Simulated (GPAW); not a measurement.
# CuF (P4/mmm) in GPAW: a series of runs

Runs on CuF. Level: PBEsol. Tasks: phonons.

All numbers are computed with GPAW 26.7.0; they aren't measurements. Logs are shortened: lines on timing, memory, paths and dates and some standing lists are left out, and cuts for length are marked. The log counts tension as positive stress, the text compression.

## Step 1: The crystal as given

Symmetry: P4/mmm, No. 123, tetragonal system. Conventional cell: a = 2.294 Å, b = 2.294 Å, c = 3.172 Å, α = 90.00°, β = 90.00°, γ = 90.00°. Cu (site symmetry 4/mmm) has 8 F at 2.27 Å and 4 Cu at 2.29 Å as nearest neighbours. Around F (site symmetry 4/mmm) lie 8 Cu at 2.27 Å and 4 F at 2.29 Å.

The cell was built by a generator and needn't be a form met in nature.

## Step 2: Phonons, PBEsol

The input, run.py:

```python
import json
import numpy as np
from ase import Atoms
from ase.constraints import FixSymmetry
from ase.io import write
from ase.optimize import BFGS
from phonopy import Phonopy
from phonopy.structure.atoms import PhonopyAtoms
from gpaw import GPAW, PW, setup_paths

setup_paths.insert(0, '.')

atoms = Atoms(['Cu', 'F'],
              cell=[[2.2938792821, 0.0, 0.0],
                    [0.0, 2.2938792821, 0.0],
                    [0.0, 0.0, 3.1715989404]],
              scaled_positions=[[0.0, 0.0, 0.0],
                                [0.5, 0.5, 0.5]],
              pbc=True)

calc = GPAW(mode=PW(680),
            xc='PBEsol',
            kpts={'size': (10, 10, 7), 'gamma': True},
            occupations={'name': 'fermi-dirac', 'width': 0.05},
            nbands=19,
            convergence={'density': 1e-06, 'eigenstates': 1e-09},
            maxiter=150,
            txt='gpaw.txt')
atoms.calc = calc
atoms.set_constraint(FixSymmetry(atoms))
BFGS(atoms, trajectory='relax.traj', logfile='-').run(fmax=0.005, steps=40)
atoms.set_constraint()
energy = atoms.get_potential_energy()
forces = atoms.get_forces()
stress = atoms.get_stress()
calc.write('gs.gpw')
write('result.traj', atoms)
print('Cell:', atoms.cell.cellpar().round(4))
print(atoms.get_scaled_positions().round(5))

def force_constants(scale):
    unit = PhonopyAtoms(symbols=atoms.get_chemical_symbols(), cell=atoms.cell[:] * scale**(1 / 3),
                        scaled_positions=atoms.get_scaled_positions())
    ph = Phonopy(unit, supercell_matrix=np.diag([1, 1, 1]), primitive_matrix=np.eye(3), symprec=1e-4)
    ph.generate_displacements(distance=0.02)
    forces = []
    for i, sc in enumerate(ph.supercells_with_displacements):
        a = Atoms(sc.symbols, cell=sc.cell, scaled_positions=sc.scaled_positions, pbc=True)
        c = GPAW(mode=PW(680),
                 xc='PBEsol',
                 kpts={'size': (10, 10, 7), 'gamma': True},
                 occupations={'name': 'fermi-dirac', 'width': 0.05},
                 nbands=19,
                 convergence={'density': 1e-06, 'eigenstates': 1e-09},
                 maxiter=150,
                 txt=f'disp-{scale:.3f}-{i:02d}.txt')
        a.calc = c
        f = a.get_forces()
        forces.append(f - f.mean(axis=0))
        print(f'displacement {i}: drift', f.mean(axis=0).round(5), flush=True)
    ph.forces = forces
    ph.produce_force_constants()
    ph.symmetrize_force_constants()
    return ph

qpoints = [[0.0, 0.0, 0.0]]
results = {}
for scale in [1.0]:
    ph = force_constants(scale)
    ph.run_qpoints(qpoints)
    nu = ph.qpoints.frequencies * 33.35641  # THz to cm^-1
    results[f'{scale:.3f}'] = nu.tolist()
    for qp, f in zip(qpoints, nu):
        print(scale, np.round(qp, 4), f.round(2))
json.dump(results, open('phonons.json', 'w'))
```

Potentials or basis: PAW data sets generated in the run's folder for this functional, pw.

Command:

```sh
gpaw-setup -f PBEsol Cu F
OMP_NUM_THREADS=1 python run.py
```

gpaw.txt:

```text
__  _  _
 | _ |_)|_||  |
 |__||  | ||/\| - 26.7.0

Input parameters:
  mode=PW(ecut=680.0),
  convergence={'density': 1e-06, 'eigenstates': 1e-09},
  kpts=MonkhorstPack(size=(10, 10, 7), gamma=True),
  maxiter=150,
  nbands=19,
  occupations=Occupations(name='fermi-dirac', width=0.05),
  xc=XC(name='PBEsol')

Diagonalizing LCAO Hamiltonian
Converting LCAO to pw mode
  .-----.
 *|     |
 ||     |
 ||  F  |
 |.-----.
 Cu----*

Atoms  # Å, Bohr magnetons
|   | symbol |        x |        y |        z |    initial magnetic moments |
|---|--------|----------|----------|----------|-----------------------------|
| 0 |     Cu | 0.000000 | 0.000000 | 0.000000 | ( 0.0000,  0.0000,  0.0000) |
| 1 |      F | 1.146940 | 1.146940 | 1.585799 | ( 0.0000,  0.0000,  0.0000) |

Unit cell  # Å
| periodic |        x |        y |        z |  lengths |    angles |
|----------|----------|----------|----------|----------|-----------|
|      yes | 2.293879 | 0.000000 | 0.000000 | 2.293879 | 90.000000 |
|      yes | 0.000000 | 2.293879 | 0.000000 | 2.293879 | 90.000000 |
|      yes | 0.000000 | 0.000000 | 3.171599 | 3.171599 | 90.000000 |

Number of symmetries: 16
Symmetry operations  # r_c * U_cc + t_c -> r_c
|    | kind |            matrix            |
|----|------|------------------------------|
|  0 |  E   |  1, 0, 0,  0, 1, 0,  0, 0, 1 |
|  1 |  σ   |  1, 0, 0,  0, 1, 0,  0, 0,-1 |
|  2 |  σ   |  1, 0, 0,  0,-1, 0,  0, 0, 1 |
|  3 |  C2  |  1, 0, 0,  0,-1, 0,  0, 0,-1 |
|  4 |  σ   |  0, 1, 0,  1, 0, 0,  0, 0, 1 |
|  5 |  C2  |  0, 1, 0,  1, 0, 0,  0, 0,-1 |
|  6 |  C4  |  0, 1, 0, -1, 0, 0,  0, 0, 1 |
|  7 |  S4  |  0, 1, 0, -1, 0, 0,  0, 0,-1 |
|  8 |  C4  |  0,-1, 0,  1, 0, 0,  0, 0, 1 |
|  9 |  S4  |  0,-1, 0,  1, 0, 0,  0, 0,-1 |
| 10 |  σ   |  0,-1, 0, -1, 0, 0,  0, 0, 1 |
| 11 |  C2  |  0,-1, 0, -1, 0, 0,  0, 0,-1 |
| 12 |  σ   | -1, 0, 0,  0, 1, 0,  0, 0, 1 |
| 13 |  C2  | -1, 0, 0,  0, 1, 0,  0, 0,-1 |
| 14 |  C2  | -1, 0, 0,  0,-1, 0,  0, 0, 1 |
| 15 |  i   | -1, 0, 0,  0,-1, 0,  0, 0,-1 |

BZ-sampling:
  Number of BZ points: 700
  Number of IBZ points: 84

  Monkhorst-Pack size: [10, 10, 7]
  Monkhorst-Pack shift: [0.05, 0.05, 0.0]

K-points  # in reciprocal-cell coordinates
|     |                                coordinates |     weight |
|-----|--------------------------------------------|------------|
|   0 | (  0.00000000,   0.00000000,   0.00000000) | 0.00142857 |
|   1 | (  0.00000000,   0.00000000,   0.14285714) | 0.00285714 |
|   2 | (  0.00000000,   0.00000000,   0.28571429) | 0.00285714 |
|   3 | (  0.00000000,   0.00000000,   0.42857143) | 0.00285714 |
|   4 | (  0.10000000,   0.00000000,   0.00000000) | 0.00571429 |
|   5 | (  0.10000000,   0.00000000,   0.14285714) | 0.01142857 |
|   6 | (  0.10000000,   0.00000000,   0.28571429) | 0.01142857 |
|   7 | (  0.10000000,   0.00000000,   0.42857143) | 0.01142857 |
|   8 | (  0.10000000,   0.10000000,   0.00000000) | 0.00571429 |
|   9 | (  0.10000000,   0.10000000,   0.14285714) | 0.01142857 |
| ... |                                            |            |
|  83 | (  0.50000000,   0.50000000,   0.42857143) | 0.00285714 |

Plane wave coefficients: 684
Cutoff: 680.0 eV

Spin-components: 1 (collinear spins)
Bands:           19
Projectors:      11
Spin-degeneracy: 2
Datatype:        complex128

Parallelization:
  kpt:    1
  domain: 1
  band:   1

Density:
  Valence electrons: 18.0
  Components: 1
  Grid points: [14 14 20]
  Charge: 0.0  # |e|

Potential:
  Grid points: [14 14 20]

species:
  Cu:
    name:    Copper
    Z:       29.0
    valence: 11
    core:    18
    charge:  0.0  # [|e|]
    compensation charges:
      type: gauss
      rc: 0.33  # [Å]
      lmax: 2
    cutoffs:
      filter: 2.06  # [Å]
      core: 2.43  # [Å]
    projectors
    | kind |    occ | energy [eV] | rcut [Å] |
    |------|--------|-------------|----------|
    |   4s |  1.000 |      -4.607 |    1.164 |
    |   4p |  0.000 |      -0.637 |    1.164 |
    |   3d | 10.000 |      -5.060 |    1.058 |
    |    s |        |      22.604 |    1.164 |
    |    p |        |      26.574 |    1.164 |
    |    d |        |      22.151 |    1.058 |

    Using partial waves for Cu as LCAO basis

  F:
    name:    Fluorine
    Z:       9.0
    valence: 7
    core:    2
    charge:  0.0  # [|e|]
    compensation charges:
      type: gauss
      rc: 0.20  # [Å]
      lmax: 2
    cutoffs:
      filter: 1.14  # [Å]
      core: 0.74  # [Å]
    projectors
    | kind |    occ | energy [eV] | rcut [Å] |
    |------|--------|-------------|----------|
    |   2s |  2.000 |     -29.719 |    0.635 |
    |   2p |  5.000 |     -11.050 |    0.635 |
    |    s |        |      -2.507 |    0.635 |
    |    p |        |      16.162 |    0.635 |
    |    d |        |       0.000 |    0.635 |

    Using partial waves for F as LCAO basis

Reference energy: -47690.493635  # eV

eigensolver:
  PPCG
  Converge bands: occupied
  niter=2

density mixing:
  MSR1-Mixer
  Pratt-step length: 0.05
  Maximum mixing coefficient: 0.75
  Old densities: 10
  SVD Regularization: 0.005
  Good broyden scale: 1.0
  Trust region scale: 1.0
  Backstep threshold: 4.0
  History deletion threshold: 6.0
  Fourier metric: weight=20.0, sigma=0.015

occupation numbers:
  Fermi-Dirac:
    width: 0.0500  # eV

poisson solver:
  ecut: 5440.0  # eV

xc functional:
  name: PBEsol with 2 nearest neighbor stencil

convergence criteria:
- Maximum integral of absolute [dens]ity change: 1e-06 electrons / valence electron
- Maximum integral of absolute [eigenst]ate change: 1e-09 eV^2 / valence electron
- Maximum [total energy] change in last 3 cyles: 0.0005 eV / valence electron
maximum number of iterations: 150

SCF iterations
|iter     | |      energy | eigst |  dens |
|---------|-|-------------|-------|-------|
|iter:   1| |   -7.803642 | -0.43 |       |
|iter:   2| |   -7.455745 | -2.64 | -1.19 |
|iter:   3| |   -6.922850 | -1.91 | -1.29 |
|iter:   4| |   -6.902799 | -3.62 | -1.79 |
|iter:   5| |   -6.894478 | -3.71 | -1.97 |
|iter:   6| |   -6.894139c| -4.60 | -2.54 |
|iter:   7| |   -6.894157c| -6.00 | -3.36 |
|iter:   8| |   -6.894162c| -6.79 | -3.79 |
|iter:   9| |   -6.894162c| -8.18 | -4.50 |
|iter:  10| |   -6.894162c| -9.33c| -5.04 |
|iter:  11| |   -6.894162c|-10.00c| -5.57 |
|iter:  12| |   -6.894162c|-10.45c| -6.40c|

Converged in 12 steps
Energy contributions relative to reference atoms: (reference = -47690.493635)

Energy contributions:
  Kinetic:          20.173430
  Coulomb:         -16.925106
  Zero:              0.180027
  External:          0.000000
  Xc:              -10.321631
  Entropy:          -0.001763
  Spinorbit:         0.000000
  ----------------------------
  Free energy:      -6.895043
  Extrapolated:     -6.894162

dipole moment: (-4.853366, -4.853366, -6.710437)  # |e|*Ang

Fermi level: 8.352
Eigenvalues  # (at kpt = [0.000, 0.000, 0.000])
| band index |      eig [eV] | occ [0-2] |
|------------|---------------|-----------|
|          0 |       -16.899 |     2.000 |
|        ... |               |           |
|          2 |         3.662 |     2.000 |
|          3 |         4.640 |     2.000 |
|          4 |         4.852 |     2.000 |
|          5 |         4.852 |     2.000 |
|          6 |         7.374 |     2.000 |
|          7 |         7.448 |     2.000 |
[... 9 lines left out ...]
|         17 |        41.764 |     0.000 |
|         18 |        42.690 |     0.000 |

No gap
No difference between direct/indirect transitions

Forces  # eV/Ang
|        x |        y |       z |
|----------|----------|---------|
|  0.00000 |  0.00000 | 0.00000 |  # Cu   0
| -0.00000 | -0.00000 | 0.00000 |  # F    1

Stress tensor  # eV/Ang^3
|         x |         y |         z |
|-----------|-----------|-----------|
| -0.313407 |  0.000000 |  0.000000 |
|  0.000000 | -0.313407 |  0.000000 |
|  0.000000 |  0.000000 | -0.113282 |

# Writing to gs.gpw (mode='')
```

Run time: 2.1 min. Hardware: 1 thread of Arm Neoverse V1, shared host; peak memory 0.27 GiB.

Results:

- Free energy: -6.8950 eV
- Pressure after relaxing: 39.5 GPa
- Band gap on the k mesh: none (metal or under the smearing width)
- Highest phonon frequency at Γ: 286 cm⁻¹

Stress tensor (GPa, compression positive):
```
50.21  0.00  0.00
 0.00 50.21  0.00
 0.00  0.00 18.15
```

Final structure:
```
CELL_PARAMETERS angstrom
2.29388 0.00000 0.00000
0.00000 2.29388 0.00000
0.00000 0.00000 3.17160
ATOMIC_POSITIONS crystal
Cu 0.00000 0.00000 0.00000
F 0.50000 0.50000 0.50000
```

Phonon frequencies in cm⁻¹ (negative: imaginary):
```tsv
q point	frequencies
(0.000, 0.000, 0.000)	0 0 0 63 63 286
```

Caveat: the cell is more than 3 GPa from zero pressure, which shifts response properties; with this Cu data set, volumes or pressures lay over 1.5 % or 2 GPa off other programs in two to four cells of ten; the cutoff is short for stress and forces, so pressures can be off by a GPa or more; the run has no spin polarisation; semilocal functionals often make such compounds metallic where correlation or magnetic order opens a gap, which also shifts bond lengths.

## Step 3: Phonons, PBEsol

This run uses another cell than the first one, of 10.95 Å³/atom, 1.312 times its volume.

Edit run.py of step 2 so:

```diff
@@ -13,5 +13,5 @@
 atoms = Atoms(['Cu', 'F'],
-              cell=[[2.2938792821, 0.0, 0.0],
-                    [0.0, 2.2938792821, 0.0],
-                    [0.0, 0.0, 3.1715989404]],
+              cell=[[2.5115220551, 0.0, 0.0],
+                    [0.0, 2.5115220551, 0.0],
+                    [0.0, 0.0, 3.4725195658]],
               scaled_positions=[[0.0, 0.0, 0.0],
@@ -22,3 +22,3 @@
             xc='PBEsol',
-            kpts={'size': (10, 10, 7), 'gamma': True},
+            kpts={'size': (9, 9, 7), 'gamma': True},
             occupations={'name': 'fermi-dirac', 'width': 0.05},
@@ -51,3 +51,3 @@
                  xc='PBEsol',
-                 kpts={'size': (10, 10, 7), 'gamma': True},
+                 kpts={'size': (9, 9, 7), 'gamma': True},
                  occupations={'name': 'fermi-dirac', 'width': 0.05},
```

Potentials or basis: PAW data sets generated in the run's folder for this functional, pw.

Command:

```sh
gpaw-setup -f PBEsol Cu F
OMP_NUM_THREADS=1 python run.py
```

gpaw.txt:

```text
__  _  _
 | _ |_)|_||  |
 |__||  | ||/\| - 26.7.0

Input parameters:
  mode=PW(ecut=680.0),
  convergence={'density': 1e-06, 'eigenstates': 1e-09},
  kpts=MonkhorstPack(size=(9, 9, 7), gamma=True),
  maxiter=150,
  nbands=19,
  occupations=Occupations(name='fermi-dirac', width=0.05),
  xc=XC(name='PBEsol')

Diagonalizing LCAO Hamiltonian
Converting LCAO to pw mode
   .-----.
  /|     |
 * |     |
 | | F   |
 | .-----.
 |/     /
 Cu----*

Atoms  # Å, Bohr magnetons
|   | symbol |        x |        y |        z |    initial magnetic moments |
|---|--------|----------|----------|----------|-----------------------------|
| 0 |     Cu | 0.000000 | 0.000000 | 0.000000 | ( 0.0000,  0.0000,  0.0000) |
| 1 |      F | 1.255761 | 1.255761 | 1.736260 | ( 0.0000,  0.0000,  0.0000) |

Unit cell  # Å
| periodic |        x |        y |        z |  lengths |    angles |
|----------|----------|----------|----------|----------|-----------|
[... 170 lines left out ...]
|iter:  12| |   -7.264805c|-10.64c| -5.59 |
|iter:  13| |   -7.264805c|-11.69c| -6.72c|

Converged in 13 steps
Energy contributions relative to reference atoms: (reference = -47690.493635)

Energy contributions:
  Kinetic:           1.920816
  Coulomb:          -3.098642
  Zero:              0.181870
  External:          0.000000
  Xc:               -6.266404
  Entropy:          -0.004889
  Spinorbit:         0.000000
  ----------------------------
  Free energy:      -7.267249
  Extrapolated:     -7.264805

dipole moment: (-5.303209, -5.303209, -7.332405)  # |e|*Ang

Fermi level: 4.402
Eigenvalues  # (at kpt = [0.000, 0.000, 0.000])
| band index |      eig [eV] | occ [0-2] |
|------------|---------------|-----------|
|          0 |       -18.446 |     2.000 |
|        ... |               |           |
|          2 |         0.861 |     2.000 |
|          3 |         1.959 |     2.000 |
|          4 |         1.969 |     2.000 |
|          5 |         1.969 |     2.000 |
|          6 |         3.568 |     2.000 |
|          7 |         3.856 |     2.000 |
[... 9 lines left out ...]
|         17 |        34.118 |     0.000 |
|         18 |        34.325 |     0.000 |

No gap
No difference between direct/indirect transitions

Forces  # eV/Ang
|        x |        y |       z |
|----------|----------|---------|
|  0.00000 |  0.00000 | 0.00000 |  # Cu   0
| -0.00000 | -0.00000 | 0.00000 |  # F    1

Stress tensor  # eV/Ang^3
|        x |        y |        z |
|----------|----------|----------|
| 0.005719 | 0.000000 | 0.000000 |
| 0.000000 | 0.005719 | 0.000000 |
| 0.000000 | 0.000000 | 0.139509 |

# Writing to gs.gpw (mode='')
```

stdout:

```text
Step          Energy          fmax
BFGS:    0       -7.267249        0.000000
Cell: [ 2.5115  2.5115  3.4725 90.     90.     90.    ]
[[0.  0.  0. ]
 [0.5 0.5 0.5]]
displacement 0: drift [0.e+00 0.e+00 1.e-05]
displacement 1: drift [ 0.00018  0.      -0.00018]
1.0 [0. 0. 0.] [-140.88 -140.88 -119.56   -0.     -0.      0.  ]
```

It took 2.2 min on 1 thread of Arm Neoverse V1, shared host; peak memory 0.34 GiB.

Results:

- Free energy: -7.2672 eV
- Pressure after relaxing: -8.1 GPa
- Band gap on the k mesh: none (metal or under the smearing width)
- Highest phonon frequency at Γ: 0 cm⁻¹
- Most unstable mode: 141i cm⁻¹

Final structure:
```cif
data_structure
_symmetry_space_group_name_H-M 'P 1'
_symmetry_Int_Tables_number 1
_cell_length_a 2.5115
_cell_length_b 2.5115
_cell_length_c 3.4725
_cell_angle_alpha 90.000
_cell_angle_beta 90.000
_cell_angle_gamma 90.000
_cell_volume 21.90
loop_
_atom_site_label
_atom_site_type_symbol
_atom_site_fract_x
_atom_site_fract_y
_atom_site_fract_z
_atom_site_occupancy
Cu1 Cu 0.00000 0.00000 0.00000 1
F1 F 0.50000 0.50000 0.50000 1
```

Phonon frequencies in cm⁻¹ (negative: imaginary):
```
              q point           frequencies
(0.000, 0.000, 0.000)  -141 -141 -120 0 0 0
```

Caveat: the cell is more than 3 GPa from zero pressure, which shifts response properties; with this Cu data set, volumes or pressures lay over 1.5 % or 2 GPa off other programs in two to four cells of ten; the cutoff is short for stress and forces, so pressures can be off by a GPa or more; some modes are imaginary; the run has no spin polarisation; semilocal functionals often make such compounds metallic where correlation or magnetic order opens a gap, which also shifts bond lengths.
